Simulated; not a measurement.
# CH₄Cl₂Sn: geometry optimisation

The runs use an electronic-structure code; RKS PBE0-D4/def2-SVPD.

### Step 1. Where the work starts

SMILES `Cl[CH](Cl)[SnH3]`, 8 atoms, charge 0, spin multiplicity 1.

Atoms are counted from 1 here; the program's logs count them from 0.

Bond lengths: Cl1–C2 1.800 Å, C2–Cl3 1.800 Å, C2–Sn4 2.210 Å, C2–H5 1.104 Å, Sn4–H6 1.718 Å, Sn4–H7 1.724 Å, Sn4–H8 1.724 Å. Angles: Cl1–C2–Cl3 111.5°, Cl1–C2–Sn4 110.0°, Cl1–C2–H5 106.2°, Cl3–C2–Sn4 110.0°, Cl3–C2–H5 106.2°, Sn4–C2–H5 112.8°, C2–Sn4–H6 105.9°, C2–Sn4–H7 107.4°, C2–Sn4–H8 107.4°, H6–Sn4–H7 112.2°, H6–Sn4–H8 112.2°, H7–Sn4–H8 111.4°.

Geometry (Å):

```csv
atom,x (Å),y (Å),z (Å)
Cl1,1.0565,-0.2193,2.1156
C2,1.0373,-0.1688,0.3161
Cl3,2.0424,1.1836,-0.3178
Sn4,-1.0392,0.0272,-0.4132
H5,1.5238,-1.0996,-0.0234
H6,-1.6140,1.5256,0.2008
H7,-0.9839,0.0082,-2.1366
H8,-1.9308,-1.3141,0.2027
```

### Step 2. Relaxation

input.yaml reads:

```yaml
crystal:
  periodic: [false, false, false]
  atoms:
    - { symbol: Cl, position_ang: [1.056536, -0.2193, 2.115606] }
    - { symbol: C, position_ang: [1.037283, -0.168753, 0.316081] }
    - { symbol: Cl, position_ang: [2.042376, 1.183596, -0.317776] }
    - { symbol: Sn, position_ang: [-1.039188, 0.02721, -0.413152] }
    - { symbol: H, position_ang: [1.523757, -1.099586, -0.023385] }
    - { symbol: H, position_ang: [-1.613953, 1.525572, 0.200795] }
    - { symbol: H, position_ang: [-0.983876, 0.008153, -2.136572] }
    - { symbol: H, position_ang: [-1.930836, -1.314093, 0.202703] }
basis:
  gaussian: { orbitals: def2-SVPD }
hamiltonian:
  xc: pbe0
  dispersion: d4
output:
  forces: true
relax:
  f_tol: 0.003
  max_steps: 120
```

Started as:

```
$ dft run input.yaml --threads 1 --pin off --max-ram 2560MiB --backend cpu --events-out ev --progress --plain --runs-dir out
```

**Question.** How long does this run take on 1 thread of Arm Neoverse V2, shared host, and how much memory does it need?

About 59 s, with a peak of 0.39 GiB.
